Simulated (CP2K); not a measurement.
# TaH3O4 (SMILES [O]=[Ta]([OH])([OH])[OH]) at IPEA1-xTB

Aim: the energy difference between two shapes of TaH3O4 at IPEA1-xTB, from 2 runs. 

The calculation is run with CP2K 2026.2.

5 further runs of the same task are left out: 1 that didn't finish, 4 set aside as unsound or not needed.

**1. The molecule**

TaH3O4: 8 atoms, total charge 0, spin state singlet. SMILES: `[O]=[Ta]([OH])([OH])[OH]`. The shape comes from GFN2-xTB, which is rough for such elements, and wasn't checked as a minimum. This is one conformer, not always the lowest.

Bond lengths: O1–Ta2 1.717 Å, Ta2–O3 1.861 Å, Ta2–O4 1.855 Å, Ta2–O5 1.860 Å, O3–H6 0.959 Å, O4–H7 0.959 Å, O5–H8 0.959 Å. Angles: O1–Ta2–O3 106.9°, O1–Ta2–O4 107.4°, O1–Ta2–O5 107.0°, O3–Ta2–O4 111.8°, O3–Ta2–O5 111.5°, O4–Ta2–O5 111.9°, Ta2–O3–H6 141.9°, Ta2–O4–H7 144.6°, Ta2–O5–H8 142.4°.

**2. Energy and forces at IPEA1-xTB**

calc.inp reads:

```
&FORCE_EVAL
   METHOD QUICKSTEP
   &DFT
      &QS
         METHOD XTB
         EPS_DEFAULT 1.0E-10
         &XTB
            GFN_TYPE TBLITE
            &TBLITE
               METHOD IPEA1
            &END TBLITE
            CHECK_ATOMIC_CHARGES F
         &END XTB
      &END QS
      &POISSON
         PERIODIC NONE
         POISSON_SOLVER ANALYTIC
      &END POISSON
      &SCF
         SCF_GUESS ATOMIC
         EPS_SCF 1.0E-07
         MAX_SCF 150
         ADDED_MOS 8
         &DIAGONALIZATION
            ALGORITHM STANDARD
         &END DIAGONALIZATION
         &MIXING
            METHOD DIRECT_P_MIXING
            ALPHA 0.4
         &END MIXING
         &SMEAR ON
            METHOD FERMI_DIRAC
            ELECTRONIC_TEMPERATURE [K] 300
         &END SMEAR
      &END SCF
      &PRINT
         &MOMENTS
            PERIODIC F
            REFERENCE COM
            MAX_MOMENT 1
         &END MOMENTS
         &MO ON
            ENERGIES T
            OCCUPATION_NUMBERS T
            NDIGITS 6
            &EACH
               QS_SCF 0
            &END EACH
            ADD_LAST NUMERIC
         &END MO
         &HIRSHFELD OFF
         &END HIRSHFELD
      &END PRINT
   &END DFT
   &SUBSYS
      &CELL
         ABC 12.5 11.5 11.2
         PERIODIC NONE
      &END CELL
      &COORD
         O      5.707030     4.680280     7.210360
         Ta     5.972830     5.801400     5.937610
         O      7.717550     6.421660     6.120750
         O      4.733040     7.168080     6.132380
         O      5.741200     4.875170     4.341760
         H      8.496740     6.329970     6.671970
         H      4.003260     7.491580     6.663280
         H      5.531480     4.008420     3.989640
      &END COORD
   &END SUBSYS
   &PRINT
      &FORCES ON
      &END FORCES
   &END PRINT
&END FORCE_EVAL

&GLOBAL
   PROJECT calc
   RUN_TYPE ENERGY_FORCE
   PRINT_LEVEL MEDIUM
&END GLOBAL
```

Started as:

```
$ OMP_NUM_THREADS=1 cp2k.psmp -i calc.inp -o calc.out
```

What it wrote:

```text
CP2K| version string:                                       CP2K version 2026.2
[...]
 GLOBAL| Method name                                                        CP2K
[...]
 GLOBAL| Run type                                                   ENERGY_FORCE
[...]
                             - Atoms:                                          8
[...]
                             - Spherical basis functions:                     35
[...]
 Number of electrons:                                                         32
[...]
  *** SCF run converged in    20 steps ***
[...]
  Fermi energy:                                                -0.32594958207532
[...]
 TB_DIPOLE| Moment [Debye]          0.14475052       0.79693349      -0.86877936
 TB_DIPOLE| Derivative [a.u.]       0.00000000       0.00000000       0.00000000
[...]
 ENERGY| Total FORCE_EVAL ( QS ) energy [hartree]            -22.840756051612615
 FORCES| Atomic forces [hartree/bohr]
 FORCES|   Atom     x               y               z               |f|
 FORCES|      1 -1.69699664E-03 -6.95340628E-03  7.92146724E-03   1.06761088E-02
 FORCES|      2  4.23851699E-03  1.91630183E-02 -2.14956329E-02   2.91075340E-02
 FORCES|      3 -2.06415751E-02 -1.50296177E-02  7.66651687E-03   2.66596983E-02
 FORCES|      4  1.10894775E-02 -2.25305295E-02  7.09210770E-03   2.60940465E-02
 FORCES|      5  5.48469655E-04  1.54752045E-03  2.65690111E-02   2.66196917E-02
 FORCES|      6  8.97679927E-03  9.27286669E-03 -6.83409989E-03   1.46039003E-02
 FORCES|      7 -3.08548860E-03  1.17377434E-02 -6.72555398E-03   1.38754437E-02
 FORCES|      8  5.70796971E-04  2.79240464E-03 -1.41938161E-02   1.44771457E-02
 FORCES| Sum     1.21213803E-16 -5.94142791E-17  3.29597460E-17
 FORCES| Total atomic force                                       1.38957502E-16
[...]
```

It took 0.46 s on 1 thread of Arm Neoverse N1, shared host; peak memory 0.14 GiB.

**3. The distorted shape, same level**

gas.inp reads:

```
&GLOBAL
  PROJECT_NAME gas
  RUN_TYPE ENERGY_FORCE
  PRINT_LEVEL MEDIUM
&END GLOBAL

&FORCE_EVAL
  METHOD QUICKSTEP
  &DFT
    &QS
      METHOD XTB
      EPS_DEFAULT 1.0E-10
      &XTB
        GFN_TYPE TBLITE
        &TBLITE
          METHOD IPEA1
        &END TBLITE
        CHECK_ATOMIC_CHARGES F
      &END XTB
    &END QS
    &POISSON
      PERIODIC NONE
      POISSON_SOLVER ANALYTIC
    &END POISSON
    &SCF
      SCF_GUESS ATOMIC
      EPS_SCF 1.0E-07
      MAX_SCF 150
      ADDED_MOS 8
      &DIAGONALIZATION
        ALGORITHM STANDARD
      &END DIAGONALIZATION
      &MIXING
        METHOD DIRECT_P_MIXING
        ALPHA 0.4
      &END MIXING
      &SMEAR ON
        METHOD FERMI_DIRAC
        ELECTRONIC_TEMPERATURE [K] 300
      &END SMEAR
    &END SCF
    &PRINT
      &MOMENTS
        PERIODIC F
        REFERENCE COM
        MAX_MOMENT 1
      &END MOMENTS
      &MO ON
        ENERGIES T
        OCCUPATION_NUMBERS T
        NDIGITS 6
        &EACH
          QS_SCF 0
        &END EACH
        ADD_LAST NUMERIC
      &END MO
      &HIRSHFELD OFF
      &END HIRSHFELD
    &END PRINT
  &END DFT
  &SUBSYS
    &CELL
      ABC 12.5 11.5 11.2
      PERIODIC NONE
    &END CELL
    &COORD
      O      5.699544     4.703915     7.189728
      Ta     5.981421     5.847115     5.939483
      O      7.681704     6.436584     6.098000
      O      4.747433     7.172463     6.123410
      O      5.777110     4.881791     4.332729
      H      8.479549     6.356939     6.686802
      H      4.020451     7.497041     6.671016
      H      5.563286     4.002959     4.010272
    &END COORD
  &END SUBSYS
  &PRINT
    &FORCES ON
    &END FORCES
  &END PRINT
&END FORCE_EVAL
```

Started as:

```
$ OMP_NUM_THREADS=1 cp2k.psmp -i gas.inp > gas.out 2>&1
```

What it wrote:

```text
CP2K| version string:                                       CP2K version 2026.2
[...]
 GLOBAL| Method name                                                        CP2K
[...]
 GLOBAL| Run type                                                   ENERGY_FORCE
[...]
                             - Atoms:                                          8
[...]
                             - Spherical basis functions:                     35
[...]
 Number of electrons:                                                         32
[...]
  *** SCF run converged in    17 steps ***
[...]
  Fermi energy:                                                -0.32544186414160
[...]
 TB_DIPOLE| Moment [Debye]          0.27364912       0.97905185      -0.64234426
 TB_DIPOLE| Derivative [a.u.]       0.00000000       0.00000000       0.00000000
[...]
 ENERGY| Total FORCE_EVAL ( QS ) energy [hartree]            -22.838528780046225
 FORCES| Atomic forces [hartree/bohr]
 FORCES|   Atom     x               y               z               |f|
 FORCES|      1 -1.89976634E-03 -7.03158112E-03  9.27672856E-03   1.17944876E-02
 FORCES|      2 -5.59920583E-03 -2.80199098E-04 -3.20678677E-02   3.25542279E-02
 FORCES|      3  2.61037218E-02 -1.20189239E-02  3.42626870E-02   4.47190178E-02
 FORCES|      4 -2.99175213E-03 -1.16061203E-02  1.49429279E-02   1.91557747E-02
 FORCES|      5 -1.79070695E-04  4.62560981E-03  2.87280488E-02   2.90986103E-02
 FORCES|      6 -1.87647641E-02  1.26345770E-02 -2.98586403E-02   3.74604766E-02
 FORCES|      7  2.18414678E-03  9.77301865E-03 -1.26705595E-02   1.61500919E-02
 FORCES|      8  1.14669044E-03  3.90361902E-03 -1.26133248E-02   1.32532677E-02
 FORCES| Sum     1.13624388E-16  1.87350135E-16 -1.21430643E-16
 FORCES| Total atomic force                                       2.50511429E-16
[...]
```

Wall time 0.44 s (1 thread of Arm Neoverse N1, shared host); peak memory 0.14 GiB.

**4. Outcome**

At IPEA1-xTB:

| quantity | value |
| --- | --- |
| first shape: total energy | -22.84076 Eh |
| first shape: dipole moment (from atomic charges alone) | 1.19 D |
| first shape: HOMO energy | -13.64 eV |
| first shape: LUMO energy | -7.99 eV |
| first shape: HOMO–LUMO gap | 5.65 eV |
| first shape: largest force on an atom | 1.497 eV/Å |
| distorted shape: total energy | -22.83853 Eh |
| distorted shape: dipole moment (from atomic charges alone) | 1.20 D |
| distorted shape: HOMO energy | -13.60 eV |
| distorted shape: LUMO energy | -7.98 eV |
| distorted shape: HOMO–LUMO gap | 5.62 eV |
| distorted shape: largest force on an atom | 2.300 eV/Å |
| energy change with the atoms displaced | 0.061 eV |

What this shows: With the atoms displaced the energy rises by 0.06 eV (1.4 kcal/mol). The first shape isn't relaxed at this level, so the change isn't measured from a minimum. The largest force (first shape) is 1.50 eV/Å: the shape isn't a stationary point for this species at this level. The dipole (first shape) comes from point charges on the atoms alone, without atomic dipoles, so it is partial. The dipole (distorted shape) comes from point charges on the atoms alone, without atomic dipoles, so it is partial.
